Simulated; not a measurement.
# ZrS2: properties of a relaxed candidate, part 2 of 2

Aim: for this structure of ZrS2, compute bands, density of states and charges, tighten the relaxation, compute its phonons and locate the band edges and the effective masses.

DFT PBE, scalar-relativistic, plane waves, PAW. The steps go on from the part before.

### 6 Phonon dispersion

Input file input.yaml:

```yaml
crystal:
  lattice:
    - [3.6852142813, 3.164e-07, 0.0]
    - [-1.8426074146, 3.1914890278, 0.0]
    - [0.0, 0.0, 29.42706188]
  atoms:
    - { symbol: Zr, position: [0.0, 0.0, 0.2875577335] }
    - { symbol: S, position: [0.6666666667, 0.3333333333, 0.2383473512] }
    - { symbol: S, position: [0.3333333333, 0.6666666667, 0.3367681157] }
  periodic: [true, true, false]
basis:
  ecutwfc: 420
kpoints:
  mp_grid: { grid: [12, 12, 1] }
hamiltonian:
  xc: pbe
scf:
  occupations: { method: fixed }
output:
  eigenvalues: true
phonons:
  method: dfpt
  eigenvectors: true
  qmesh: [3, 3, 1]
  temperatures: { t_max: 1000, t_step: 100 }
  qpath:
    path:
      - [[0.0, 0.0, 0.0], [0.5, 0.0, 0.0], [0.33333333, 0.33333333, 0.0], [0.0, 0.0, 0.0], [0.0, 0.0, 0.5], [0.5, 0.0, 0.5], [0.33333333, 0.33333333, 0.5], [0.0, 0.0, 0.5]]
      - [[0.5, 0.0, 0.5], [0.5, 0.0, 0.0]]
      - [[0.33333333, 0.33333333, 0.5], [0.33333333, 0.33333333, 0.0]]
    npoints: 8
```

On the command line:

```bash
> dft run input.yaml --threads 1 --pin off --max-ram 2048MiB --backend cpu --events-out ev --progress --plain --runs-dir out
```

Log:

```text
Warning: crystal.symmetry: narrowed to the stabiliser of the run's FFT grids — unitary ops 12 → 6. A phonons.method: dfpt run fills in the rows of the dynamical matrix that it does not solve by its symmetry operations, which is exact only for operations that map its FFT grids onto themselves: filled in by any other, the frequencies could depend on the order in which like atoms are typed, or, by more than the grids' own error, on where the crystal sits among the grids' points. Excluded: 6 operations. The run can therefore solve more perturbations, solve them on more k-points, or both, and cost more. For want of the inversions among the excluded, the run solves 1 more atom at a wavevector off the zone centre, unless another operation that is kept relates them there. What has been solved is averaged at the end over the group as it would stand without this narrowing, so modes that an excluded operation of that group ties stay degenerate at the zone centre, at a listed wavevector and on phonons.qmesh. The frequencies solved at two wavevectors that only an excluded operation relates can part slightly; on phonons.qmesh the dispersion is of the mean of their matrices. The dense grid has 25×25×200 points. For the translation: 6 operations, by (0, 0, 0.57511547) in fractions of the vectors along which the grid is laid, which is no whole number of grid spacings to 0.0001 of a spacing. Where that is a fraction whose denominator has no prime factor over 5 and divides a length that a grid can have (4096 at the most), another basis.ecutrho_ratio of 4 or more, another basis.ecutwfc, or accuracy: high, or medium where the input is at high, can give a grid that fits it (a half needs an even number of points, a quarter a multiple of four); the run can then solve fewer perturbations, or solve them on fewer k-points, but it stands on another grid, and a grid that fits is not thereby better converged. Where it is not, no grid fits. A small offset from such a fraction is changed by typing the atoms to more digits, or about another origin; another origin leaves a centring's translation as it is, and the part of a screw's or a glide's along its axis or plane. phonons.method: fd is no sure way round: it reduces its displacements by the same operations, its group is not narrowed and it draws no notice of that. dft run --dry-run shows the grid and draws this notice; the count of symmetry operations that it prints for the crystal is that of the run's own SCF. More: phonons.method in the input reference, under Limitations
Warning: RAYON_NUM_THREADS=1 ignored (pool sized by the plan → 1); use --threads N
Engine: dft, aarch64-unknown-linux-gnu
Pseudopotentials: kind: paw
Pseudopotential: Zr, paw, valence charge 12, recommended cutoff 420 eV (normal), Zr.paw
Pseudopotential: S, paw, valence charge 6, recommended cutoff 420 eV (normal), S.paw
Functional definition: PBE
  parameter kappa = 0.804
  parameter beta = 0.06672455060314922
  exchange = pbe_x(kappa = kappa, mu = beta*pi^2/3)
  correlation = pbe_c(beta = beta)
Crystal: 3 atoms, lattice volume = 346.101 Å³
Basis set: ecut = 420 eV, 6807 PW (Γ), exchange–correlation on 50×50×400 points (8 copies of the dense FFT grid, shifted against one another)
Bands: 16, of which v1, the nominal top of the filled ones, is band 12 counted from 1 (11 counted from 0)
Symmetry: 12 space group operations
k-points: 19 of 144 (irreducible under 6 space group operations, time reversal used)
Non-local potential: Zr, projectors of the file, l = 0: 3, l = 1: 2, l = 2: 2, l = 3: 2
Non-local potential: S, projectors of the file, l = 0: 2, l = 1: 2, l = 2: 2
PAW form: soft (Blöchl's): semilocal exchange-correlation on the pseudo side does not see the compensation charge
PAW one-centre angular grid: Zr, 590 points (default); XC on 64 Gauss nodes
PAW one-centre angular grid: S, 110 points (default); XC on 64 Gauss nodes
Initial density: superposition of atomic densities (neutral atoms: chi_scale 0, normalization atom), corrected by the library's trained network
Initial wavefunctions: pseudopotential atomic-orbital guess
Functional: x = pbe(κ = 0.804, μ = 0.2195149727645171), c = pbe(β = 0.06672455060314922)
SCF iter   1: F=—  HF=-5992.645039 eV  |F-HF|=—  |Δ(HF+E_count)|=         —  Δρ=7.23e-4  dr2=2.34e-3  ethr=1.77e-3  ⟨swp⟩=6.8  Hψ=1901  notcnv=0  defer=36
preconditioner: auto → none  [insulator: Δε(μ)=1.184 eV  Ē_g=7.677 eV  n_scr=16 (ndim 8)  ℏωp=8.0 eV  f_vac=0.771  ε∞_Penn≈2.1]
SCF iter   2: F=—  HF=-5992.644600 eV  |F-HF|=—  |Δ(HF+E_count)|=   4.39e-4  Δρ=3.22e-4  dr2=3.49e-4  ethr=9.75e-6  ⟨swp⟩=4.4  Hψ=941  notcnv=0  defer=37
SCF iter   3: F=—  HF=-5992.645067 eV  |F-HF|=—  |Δ(HF+E_count)|=   4.66e-4  Δρ=1.61e-4  dr2=1.54e-4  ethr=1.46e-6  ⟨swp⟩=3.1  Hψ=585  notcnv=0  defer=37
SCF iter   4: F=—  HF=-5992.645350 eV  |F-HF|=—  |Δ(HF+E_count)|=   2.84e-4  Δρ=1.24e-4  dr2=1.56e-4  ethr=6.40e-7  ⟨swp⟩=2.7  Hψ=575  notcnv=0  defer=37
SCF iter   5: F=—  HF=-5992.645426 eV  |F-HF|=—  |Δ(HF+E_count)|=   7.54e-5  Δρ=2.68e-5  dr2=4.16e-6  ethr=6.40e-7  ⟨swp⟩=2.1  Hψ=407  notcnv=0  defer=37
SCF iter   6: F=—  HF=-5992.645446 eV  |F-HF|=—  |Δ(HF+E_count)|=   2.04e-5  Δρ=5.60e-6  dr2=1.87e-7  ethr=1.74e-8  ⟨swp⟩=3.6  Hψ=682  notcnv=0  defer=37
SCF iter   7: F=—  HF=-5992.645430 eV  |F-HF|=—  |Δ(HF+E_count)|=   1.56e-5  Δρ=2.03e-6  dr2=1.41e-8  ethr=7.79e-10  ⟨swp⟩=3.1  Hψ=586  notcnv=0  defer=35
SCF iter   8: F=—  HF=-5992.645430 eV  |F-HF|=—  |Δ(HF+E_count)|=   3.24e-8  Δρ=2.89e-7  dr2=3.50e-10  ethr=5.88e-11  ⟨swp⟩=2.9  Hψ=650  notcnv=0  defer=34
SCF iter   9: F=-5992.645430 eV  HF=-5992.645430 eV  |F-HF|=1.40e-10  |Δ(HF+E_count)|=   3.35e-9  Δρ=3.86e-8  dr2=6.29e-12  ethr=1.00e-12  ⟨swp⟩=16.4  Hψ=3207  notcnv=0
SCF 1 converged in 9 iterations: F = -5992.645430 eV  dr2 = 6.29e-12
NSCF: frozen V_eff on 19 k-points
NSCF: frozen V_eff on 43 k-points
DFPT response loops at q = (0, 0, 0) (fractional): preconditioner auto → none (the input reference at scf.mixing.eps_inf says where Resta's filter doesn't serve); β = 0.50; Broyden in place of MSR1
NSCF: frozen V_eff on 156 k-points
DFPT response loops at q = (0, 0.3333333333333333, 0) (fractional): mixed as the last ones told, above
NSCF: frozen V_eff on 156 k-points
DFPT response loops at q = (0.3333333333333333, 0.3333333333333333, 0) (fractional): mixed as the last ones told, above
```

Run time: 16 min. Hardware: 1 thread of Arm Neoverse V1, shared host.

It was stopped at the time limit.

### 7 Phonons at the zone centre

Changes to input.yaml since step 6:

```diff
@@ -23,9 +23 @@
   eigenvectors: true
-  qmesh: [3, 3, 1]
-  temperatures: { t_max: 1000, t_step: 100 }
-  qpath:
-    path:
-      - [[0.0, 0.0, 0.0], [0.5, 0.0, 0.0], [0.33333333, 0.33333333, 0.0], [0.0, 0.0, 0.0], [0.0, 0.0, 0.5], [0.5, 0.0, 0.5], [0.33333333, 0.33333333, 0.5], [0.0, 0.0, 0.5]]
-      - [[0.5, 0.0, 0.5], [0.5, 0.0, 0.0]]
-      - [[0.33333333, 0.33333333, 0.5], [0.33333333, 0.33333333, 0.0]]
-    npoints: 8
```

On the command line:

```bash
> dft run input.yaml --threads 1 --pin off --max-ram 2048MiB --backend cpu --events-out ev --progress --plain --runs-dir out
```

Log:

```text
Warning: crystal.symmetry: narrowed to the stabiliser of the run's FFT grids — unitary ops 12 → 6. A phonons.method: dfpt run fills in the rows of the dynamical matrix that it does not solve by its symmetry operations, which is exact only for operations that map its FFT grids onto themselves: filled in by any other, the frequencies could depend on the order in which like atoms are typed, or, by more than the grids' own error, on where the crystal sits among the grids' points. Excluded: 6 operations. The run can therefore solve more perturbations, solve them on more k-points, or both, and cost more. What has been solved is averaged at the end over the group as it would stand without this narrowing, so modes that an excluded operation of that group ties stay degenerate at the zone centre, at a listed wavevector and on phonons.qmesh. The frequencies solved at two wavevectors that only an excluded operation relates can part slightly; on phonons.qmesh the dispersion is of the mean of their matrices. The dense grid has 25×25×200 points. For the translation: 6 operations, by (0, 0, 0.57511547) in fractions of the vectors along which the grid is laid, which is no whole number of grid spacings to 0.0001 of a spacing. Where that is a fraction whose denominator has no prime factor over 5 and divides a length that a grid can have (4096 at the most), another basis.ecutrho_ratio of 4 or more, another basis.ecutwfc, or accuracy: high, or medium where the input is at high, can give a grid that fits it (a half needs an even number of points, a quarter a multiple of four); the run can then solve fewer perturbations, or solve them on fewer k-points, but it stands on another grid, and a grid that fits is not thereby better converged. Where it is not, no grid fits. A small offset from such a fraction is changed by typing the atoms to more digits, or about another origin; another origin leaves a centring's translation as it is, and the part of a screw's or a glide's along its axis or plane. phonons.method: fd is no sure way round: it reduces its displacements by the same operations, its group is not narrowed and it draws no notice of that. dft run --dry-run shows the grid and draws this notice; the count of symmetry operations that it prints for the crystal is that of the run's own SCF. More: phonons.method in the input reference, under Limitations
Warning: RAYON_NUM_THREADS=1 ignored (pool sized by the plan → 1); use --threads N
[... 9 set-up lines as earlier in the session ...]
Crystal: 3 atoms, lattice volume = 346.101 Å³
Basis set: ecut = 420 eV, 6807 PW (Γ), exchange–correlation on 50×50×400 points (8 copies of the dense FFT grid, shifted against one another)
Bands: 16, of which v1, the nominal top of the filled ones, is band 12 counted from 1 (11 counted from 0)
[... 1 set-up line as earlier in the session ...]
k-points: 43 of 144 (irreducible under 2 space group operations, time reversal used)
[... 8 set-up lines as earlier in the session ...]
SCF iter   1: F=—  HF=-5992.645171 eV  |F-HF|=—  |Δ(HF+E_count)|=         —  Δρ=7.24e-4  dr2=2.33e-3  ethr=1.77e-3  ⟨swp⟩=6.8  Hψ=4289  notcnv=0  defer=83
preconditioner: auto → none  [insulator: Δε(μ)=1.184 eV  Ē_g=7.677 eV  n_scr=16 (ndim 8)  ℏωp=8.0 eV  f_vac=0.771  ε∞_Penn≈2.1]
SCF iter   2: F=—  HF=-5992.644595 eV  |F-HF|=—  |Δ(HF+E_count)|=   5.76e-4  Δρ=3.21e-4  dr2=3.11e-4  ethr=9.72e-6  ⟨swp⟩=4.4  Hψ=2125  notcnv=0  defer=85
SCF iter   3: F=—  HF=-5992.645050 eV  |F-HF|=—  |Δ(HF+E_count)|=   4.56e-4  Δρ=1.48e-4  dr2=8.45e-5  ethr=1.30e-6  ⟨swp⟩=3.2  Hψ=1335  notcnv=0  defer=85
SCF iter   4: F=—  HF=-5992.645417 eV  |F-HF|=—  |Δ(HF+E_count)|=   3.67e-4  Δρ=1.20e-4  dr2=1.67e-4  ethr=3.52e-7  ⟨swp⟩=3.4  Hψ=1525  notcnv=0  defer=85
SCF iter   5: F=—  HF=-5992.645441 eV  |F-HF|=—  |Δ(HF+E_count)|=   2.41e-5  Δρ=2.22e-5  dr2=1.69e-6  ethr=3.52e-7  ⟨swp⟩=2.9  Hψ=1192  notcnv=0  defer=85
SCF iter   6: F=—  HF=-5992.645431 eV  |F-HF|=—  |Δ(HF+E_count)|=   1.08e-5  Δρ=9.01e-6  dr2=2.69e-7  ethr=7.02e-9  ⟨swp⟩=3.5  Hψ=1593  notcnv=0  defer=83
SCF iter   7: F=—  HF=-5992.645430 eV  |F-HF|=—  |Δ(HF+E_count)|=   6.55e-8  Δρ=4.35e-6  dr2=5.67e-8  ethr=1.12e-9  ⟨swp⟩=2.3  Hψ=1257  notcnv=0  defer=82
SCF iter   8: F=—  HF=-5992.645430 eV  |F-HF|=—  |Δ(HF+E_count)|=   4.74e-8  Δρ=4.46e-7  dr2=9.11e-10  ethr=2.36e-10  ⟨swp⟩=2.8  Hψ=1397  notcnv=0  defer=82
SCF iter   9: F=-5992.645430 eV  HF=-5992.645430 eV  |F-HF|=1.32e-10  |Δ(HF+E_count)|=   6.80e-9  Δρ=7.91e-8  dr2=1.46e-11  ethr=1.00e-12  ⟨swp⟩=17.6  Hψ=7686  notcnv=0
SCF 1 converged in 9 iterations: F = -5992.645430 eV  dr2 = 1.46e-11
DFPT response loops at Γ: preconditioner auto → none (the input reference at scf.mixing.eps_inf says where Resta's filter doesn't serve); β = 0.50; Broyden in place of MSR1
SCF converged after 9 iterations
Free energy (F): -5992.645430 eV
Harris-Foulkes:  -5992.645430 eV  (|F-HF|=1.32e-10)
Internal energy: -5992.645430 eV  (E = F + TS)
E sigma→0 (E₀):  -5992.645430 eV
Fermi energy:    -6.468775 eV
--- Per-component energies (eV) ---
  E_band       = -485.731346
  E_kinetic    = 545.616213
  E_local      = -27667.294098  (includes V_loc(G=0)·N_el)
  E_nonlocal   = 134.494289
  E_hartree    = 13478.464312
  E_xc         = -356.427301
  E_vxc        = -366.336337  (∫ρ·V_xc dr)
  E_paw        = -4153.774384  (= ΣΔE_a)
  E_vpaw       = -89.139980  (= ΣTr[D̂ρ^β])
  E_aug_tail   = 0.000027  (compensation charges beyond the density's cutoff)
  E_ewald      = 12026.275512
  E_smearing   = -0.000000  (= −TS)
  E_closure    = 0.000000  (closes the sum)
  Σ components = -5992.645430   (vs F -5992.645430, Δ=0.00e0)
--- Band table (eV; the first three rows and the last of 43) ---
  k-point 0: bands = ["-55.3529", "-33.4066", "-33.2605", "-33.2605", "-18.8118", "-17.6676", "-10.1142", "-9.0679", "-9.0679", "-7.2531", "-6.4688", "-6.4688", "-4.7766", "-4.7766", "-3.8315", "-1.2381"]
  k-point 1: bands = ["-55.3517", "-33.4030", "-33.2775", "-33.2641", "-18.7425", "-17.6787", "-10.0279", "-9.2085", "-9.0253", "-7.0958", "-6.9215", "-6.6662", "-4.7051", "-4.5348", "-3.7350", "-1.5986"]
  k-point 2: bands = ["-55.3485", "-33.3932", "-33.3236", "-33.2741", "-18.5499", "-17.7077", "-9.7979", "-9.4485", "-8.9198", "-7.8278", "-7.0254", "-6.8527", "-4.7530", "-4.0604", "-3.4893", "-1.9819"]
  k-point 42: bands = ["-55.3352", "-33.4602", "-33.3657", "-33.3500", "-17.7642", "-17.7238", "-9.9302", "-9.5911", "-8.8439", "-8.4486", "-8.3982", "-7.5025", "-4.1900", "-3.6801", "-2.9970", "-1.7109"]
--- Phonons (Γ-DFPT): 6 representative perturbations + reference, on 43 of 144 k-points (Σ response iterations 30) ---
  ASR residual: 3.245e-4 → 0.000e0 eV/Å²; symmetrization residual: 1.132e-5 eV/Å²
  The last average, over the group as it would stand without the narrowing to the FFT grids, took up to 1.318e-6 eV/Å² of the zone centre's force constants
  ASR residual per site (eV/Å²): 3.24e-4 3.02e-5 3.07e-5
  Γ frequencies (cm⁻¹): 0.00 0.00 0.00 146.11 146.11 242.65 242.65 303.98 332.83
  non-analytic LO–TO correction: not included (Born effective charges unavailable; polar crystals: no LO–TO splitting at Γ)
```

Run time: 3.3 min. Hardware: 1 thread of Arm Neoverse V1, shared host; peak memory 1.2 GiB.

Optical levels at the zone centre, without the three acoustic modes (i: imaginary):

| cm⁻¹ | THz | modes |
| --- | --- | --- |
| 146 | 4.38 | 2 |
| 243 | 7.27 | 2 |
| 304 | 9.11 | 1 |
| 333 | 9.98 | 1 |

Displacements in the lowest optical mode (146 cm⁻¹), eigenvector over the root of the mass, scaled so that the longest move is 1. It is one member of a degenerate level, so its direction within the level is arbitrary.

```csv
atom,x,y,z
Zr1,0.00,0.70,0.00
S2,0.00,-1.00,0.00
S3,0.00,-1.00,0.00
```

Displacements in the highest mode (333 cm⁻¹), eigenvector over the root of the mass, scaled so that the longest move is 1.

| atom | x | y | z |
| --- | --- | --- | --- |
| Zr1 | 0.00 | 0.00 | -0.70 |
| S2 | 0.00 | 0.00 | 1.00 |
| S3 | 0.00 | 0.00 | 1.00 |

### 8 Band edges anywhere in the zone

Input file input.yaml:

```yaml
crystal:
  lattice:
    - [3.6852142813, 3.164e-07, 0.0]
    - [-1.8426074146, 3.1914890278, 0.0]
    - [0.0, 0.0, 29.42706188]
  atoms:
    - { symbol: Zr, position: [0.0, 0.0, 0.2875577335] }
    - { symbol: S, position: [0.6666666667, 0.3333333333, 0.2383473512] }
    - { symbol: S, position: [0.3333333333, 0.6666666667, 0.3367681157] }
basis:
  ecutwfc: 420
kpoints:
  mp_grid: { grid: [12, 12, 1] }
  band_path: { path: [VBM, CBM], npoints: 2 }
hamiltonian:
  xc: pbe
scf:
  occupations: { method: gaussian, width: 0.02 }
output:
  forces: false
  stress: false
  eigenvalues: true
checkpoint:
  read: start.run
  write: ck
  compress: false
  write_wavefunctions: false
  write_every: 100000
```

On the command line:

```bash
> dft run input.yaml --threads 1 --pin off --max-ram 2048MiB --backend cpu --events-out ev --progress --plain --runs-dir out
```

Log:

```text
Error: checkpoint.read: <dir> was produced by a different calculation or on another build or machine — 1 mismatch(es) this run refuses; fix the input where a key sets what differs; a run that converges its own density can drop the seed; a resumed run is run again into a new directory:
  1. which lattice vectors repeat differs (saved: a slab whose third vector does not repeat, current: a crystal): the saved density was converged under other Coulomb terms
```

It took 0.11 s on 1 thread of Arm Neoverse V1, shared host; peak memory 0.1 GiB.

start.run is the saved state of the run that this one goes on from.

The program refused the input.

### 9 Outcome

What follows sums up all 2 parts.

| quantity | value |
| --- | --- |
| gap | 1.20 eV, indirect on the path |
| Bader charges | Zr +2.09, S -1.05 e |
| optical modes at Γ (without the LO field) | 146 to 333 cm⁻¹ |

What this shows: It has a gap of 1.20 eV, with the valence top at Γ and the conduction bottom at M on the path. Of the projected weight, the top eV of the valence band is S 3p (92 %), and the lowest eV of the conduction band Zr 4d (79 %). By Bader's charges (2.1 e at most) the bonding is polar. All optical modes at Γ are real, so no distortion that keeps the cell lowers the energy to second order; that says nothing of other wave vectors. 
